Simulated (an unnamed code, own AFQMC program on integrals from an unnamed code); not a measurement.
# GeN (doublet): quantum Monte Carlo beside coupled cluster at distance Ge1–N2 = 1.370 Å, cc-pVDZ, part 2 of 2

unnamed code, Gaussian basis, and an in-house AFQMC program on its integrals; all values are calculated; cc-pVDZ, frozen cores. The steps go on from the part before.

## (10) Phaseless AFQMC, CISD trial on UHF

It reads the integrals that the CCSD(T) run on this determinant wrote.

Run with:

```bash
$ afqmc ham --method phaseless --trial cisd --walkers 70 --populations 1 --least-time 40 --time-step 0.005 --steps-per-block 50 --equilibration-blocks 28 --max-blocks 300 --target-error 0.00036 --factor-cut 1e-05 --start spin_pure --seed 3576 --release-times 0.24,0.51,0.99,1.62,2.4 --release-step 0.03 --release-every 4 --taylor-order 6
```

Standard output:

```text
orbitals 26  electrons 5 4  factors 200 of 470
reference energy -2129.55580814 Eh
CCSD correlation -0.22752582 Eh in 14 cycles, weight of the determinant in the CISD state 0.8194
energy of the start -2129.779701 Eh
 block  time / (1/Eh)  mean weight  energy / Eh
     1     0.250  1.0007  -2129.779238
     2     0.500  0.9997  -2129.781131
     3     0.750  1.0003  -2129.786619
     4     1.000  1.0012  -2129.791996
     5     1.250  1.0006  -2129.786035
     6     1.500  1.0001  -2129.787666
     7     1.750  1.0014  -2129.787203
     8     2.000  0.9996  -2129.786996
     9     2.250  0.9992  -2129.790385
    10     2.500  0.9997  -2129.793444
    17     4.250  1.0006  -2129.790667
    25     6.250  0.9979  -2129.794875
    33     8.250  1.0007  -2129.790953
    41    10.250  0.9989  -2129.814296
    49    12.250  1.0026  -2129.784669
    57    14.250  0.9994  -2129.795570
    65    16.250  1.0006  -2129.805699
    73    18.250  0.9990  -2129.785279
    81    20.250  0.9985  -2129.786288
    89    22.250  1.0012  -2129.789176
    97    24.250  1.0001  -2129.788887
   105    26.250  1.0008  -2129.800851
   113    28.250  1.0013  -2129.789384
   121    30.250  1.0037  -2129.804327
   129    32.250  1.0008  -2129.790145
   137    34.250  1.0000  -2129.789363
   145    36.250  1.0017  -2129.784160
   153    38.250  0.9984  -2129.788678
   161    40.250  0.9998  -2129.789415
   169    42.250  0.9989  -2129.789970
   177    44.250  1.0002  -2129.793501
   185    46.250  1.0015  -2129.790683
   193    48.250  1.0008  -2129.796449
   201    50.250  1.0016  -2129.794636
   209    52.250  0.9981  -2129.796327
   217    54.250  0.9998  -2129.792868
   225    56.250  1.0003  -2129.790993
   233    58.250  0.9997  -2129.784650
   241    60.250  0.9995  -2129.796281
   249    62.250  1.0003  -2129.795377
   257    64.250  0.9999  -2129.787895
   265    66.250  1.0000  -2129.808809
   273    68.250  1.0014  -2129.789143
   281    70.250  1.0024  -2129.790599
   289    72.250  1.0000  -2129.789439
   297    74.250  1.0003  -2129.808536
   305    76.250  0.9988  -2129.805782
   313    78.250  1.0013  -2129.793489
   321    80.250  1.0014  -2129.788789
blocks merged  error / Eh  count
     1  0.000373  300
     2  0.000465  150
     4  0.000576  75
     8  0.000616  37
    16  0.000668  18
    32  0.000680  9
released: time / (1/Eh)  energy / Eh  error  mean overlap
  0.24  -2129.793650  0.000546  0.9977
  0.51  -2129.794638  0.000575  0.9893
  0.99  -2129.795764  0.000497  0.9786
  1.62  -2129.795966  0.000675  0.9859
  2.40  -2129.795316  0.001224  1.0015
energy -2129.792803 +/- 0.000668 Eh
```

Energy -57954.6146 ± 0.0182 eV. Caveats: constraint bias not in the error; error above the target.

## (11) Phaseless AFQMC, single-determinant trial on UHF

It reads the integrals that the CCSD(T) run on this determinant wrote.

Run with:

```bash
$ afqmc ham --method phaseless --trial hf --walkers 140 --populations 1 --least-time 40 --time-step 0.005 --steps-per-block 20 --equilibration-blocks 112 --max-blocks 600 --target-error 0.00108 --factor-cut 1e-05 --start spin_pure --seed 7039 --taylor-order 6
```

Standard output:

```text
orbitals 26  electrons 5 4  factors 200 of 470
reference energy -2129.55580814 Eh
CCSD correlation -0.22752582 Eh in 14 cycles, weight of the determinant in the CISD state 0.8194
energy of the start -2129.558402 Eh
 block  time / (1/Eh)  mean weight  energy / Eh
     1     0.100  1.0017  -2129.601710
     2     0.200  1.0008  -2129.648168
     3     0.300  1.0010  -2129.674593
     4     0.400  1.0008  -2129.701355
     5     0.500  0.9994  -2129.703217
     6     0.600  1.0007  -2129.708238
     7     0.700  1.0007  -2129.731211
     8     0.800  1.0015  -2129.733743
     9     0.900  1.0013  -2129.748194
    10     1.000  1.0020  -2129.732330
    18     1.800  1.0003  -2129.775318
    35     3.500  1.0000  -2129.866227
    52     5.200  0.9993  -2129.798171
    69     6.900  0.9990  -2129.758180
    86     8.600  0.9985  -2129.865968
   103    10.300  1.0006  -2129.770659
   120    12.000  1.0013  -2129.766973
   137    13.700  1.0013  -2129.764808
   154    15.400  1.0005  -2129.816713
   171    17.100  1.0010  -2129.825592
   188    18.800  1.0003  -2129.825139
   205    20.500  0.9995  -2129.791073
   222    22.200  0.9988  -2129.786414
   239    23.900  1.0012  -2129.860518
   256    25.600  0.9982  -2129.778280
   273    27.300  0.9986  -2129.827667
   290    29.000  0.9989  -2129.789009
   307    30.700  0.9986  -2129.759929
   324    32.400  1.0003  -2129.749904
   341    34.100  0.9993  -2129.778768
   358    35.800  0.9997  -2129.825419
   375    37.500  0.9973  -2129.799272
   392    39.200  0.9997  -2129.800132
   409    40.900  1.0005  -2129.841832
   426    42.600  0.9997  -2129.758684
   443    44.300  0.9991  -2129.770399
   460    46.000  1.0009  -2129.817001
   477    47.700  1.0016  -2129.808145
   494    49.400  1.0000  -2129.857773
   511    51.100  0.9989  -2129.771193
   528    52.800  0.9980  -2129.778457
   545    54.500  0.9987  -2129.751232
   562    56.200  1.0009  -2129.808851
   579    57.900  1.0020  -2129.792231
   596    59.600  1.0003  -2129.788417
   613    61.300  0.9997  -2129.797256
   630    63.000  0.9987  -2129.800895
   647    64.700  0.9986  -2129.794472
   664    66.400  1.0004  -2129.803494
   681    68.100  1.0015  -2129.751651
   698    69.800  1.0011  -2129.797888
blocks merged  error / Eh  count
     1  0.000975  600
     2  0.001311  300
     4  0.001725  150
     8  0.002119  75
    16  0.002476  37
    32  0.002717  18
    64  0.002978  9
energy -2129.792589 +/- 0.002717 Eh
```

Energy -57954.6088 ± 0.0739 eV. Caveats: constraint bias not in the error; error above the target.

## (12) Free-projection AFQMC, CISD trial on UHF

It reads the integrals that the CCSD(T) run on this determinant wrote.

Run with:

```bash
$ afqmc ham --method free --trial cisd --walkers 70 --time-step 0.03 --max-blocks 80 --target-error 0.00036 --factor-cut 1e-05 --seed 5419 --times 0,0.3,0.6,1.2,1.8,2.4,3.6,4.8,6 --taylor-order 8
```

Standard output:

```text
orbitals 26  electrons 5 4  factors 200 of 470
reference energy -2129.55580814 Eh
CCSD correlation -0.22752582 Eh in 14 cycles, weight of the determinant in the CISD state 0.8194
repeat  energy at the last time / Eh  error
    10  -2129.808414  0.003870
    20  -2129.806206  0.005540
    30  -2129.803414  0.003953
    40  -2129.800406  0.003135
    50  -2129.800088  0.002772
    60  -2129.800744  0.002678
    70  -2129.800875  0.002318
    80  -2129.799649  0.002091
time / (1/Eh)  energy / Eh  error  mean overlap
  0.00  -2129.783422  0.000346  1.2196
  0.30  -2129.789723  0.000410  1.2231
  0.60  -2129.792510  0.000472  1.2233
  1.20  -2129.794537  0.000471  1.2174
  1.80  -2129.795585  0.000606  1.2155
  2.40  -2129.796725  0.000623  1.1960
  3.60  -2129.795638  0.000758  1.2087
  4.80  -2129.795244  0.001122  1.2296
  6.00  -2129.799649  0.002091  1.2148
energy -2129.799649 +/- 0.002091 Eh
```

Energy -57954.8009 ± 0.0569 eV. The run doesn't count as converged. Caveats: remainder of the start not in the error; error above the target.

## (13) All levels side by side

On the UHF determinant, counted from CCSDT(Q) (a yardstick, not exact):

| level | energy (eV) | from CCSDT(Q) (kcal/mol) | statistical error (kcal/mol) |
| --- | --- | --- | --- |
| HF | -57948.1656 | +150.78 |  |
| MP2 | -57953.6506 | +24.29 |  |
| CCSD | -57954.3569 | +8.00 |  |
| CCSD(T) | -57954.6198 | +1.94 |  |
| CCSDT(Q) | -57954.7039 | 0.00 |  |
| Phaseless AFQMC, CISD trial, step 0.005, 70 walkers | -57954.6146 | +2.06 | 0.42 |
| Phaseless AFQMC, single-determinant trial, step 0.005, 140 walkers | -57954.6088 | +2.19 | 1.70 |

The functionals' totals stand on their own zeros and serve differences with other points: PBE -57990.675 eV; r2SCAN -57999.750 eV; PBE0 -57991.881 eV; B3LYP -58002.017 eV; wB97M-V -57997.273 eV; B2PLYP -57988.090 eV.

## (14) What came out

What follows sums up all 2 parts.

| quantity | value |
| --- | --- |
| CCSD(T) on UHF from CCSDT(Q) | +1.94 kcal/mol |
| Phaseless AFQMC, CISD trial on UHF from CCSDT(Q) | +2.06 ± 0.42 kcal/mol |
| Phaseless AFQMC, single-determinant trial on UHF from CCSDT(Q) | +2.19 ± 1.70 kcal/mol |

**Reading.** On UHF the phaseless walk with the CISD trial lies +2.06 kcal/mol from CCSDT(Q), 5 times its error bar. Error bars are statistical and leave out the constraint, the time step and what remains of the start.
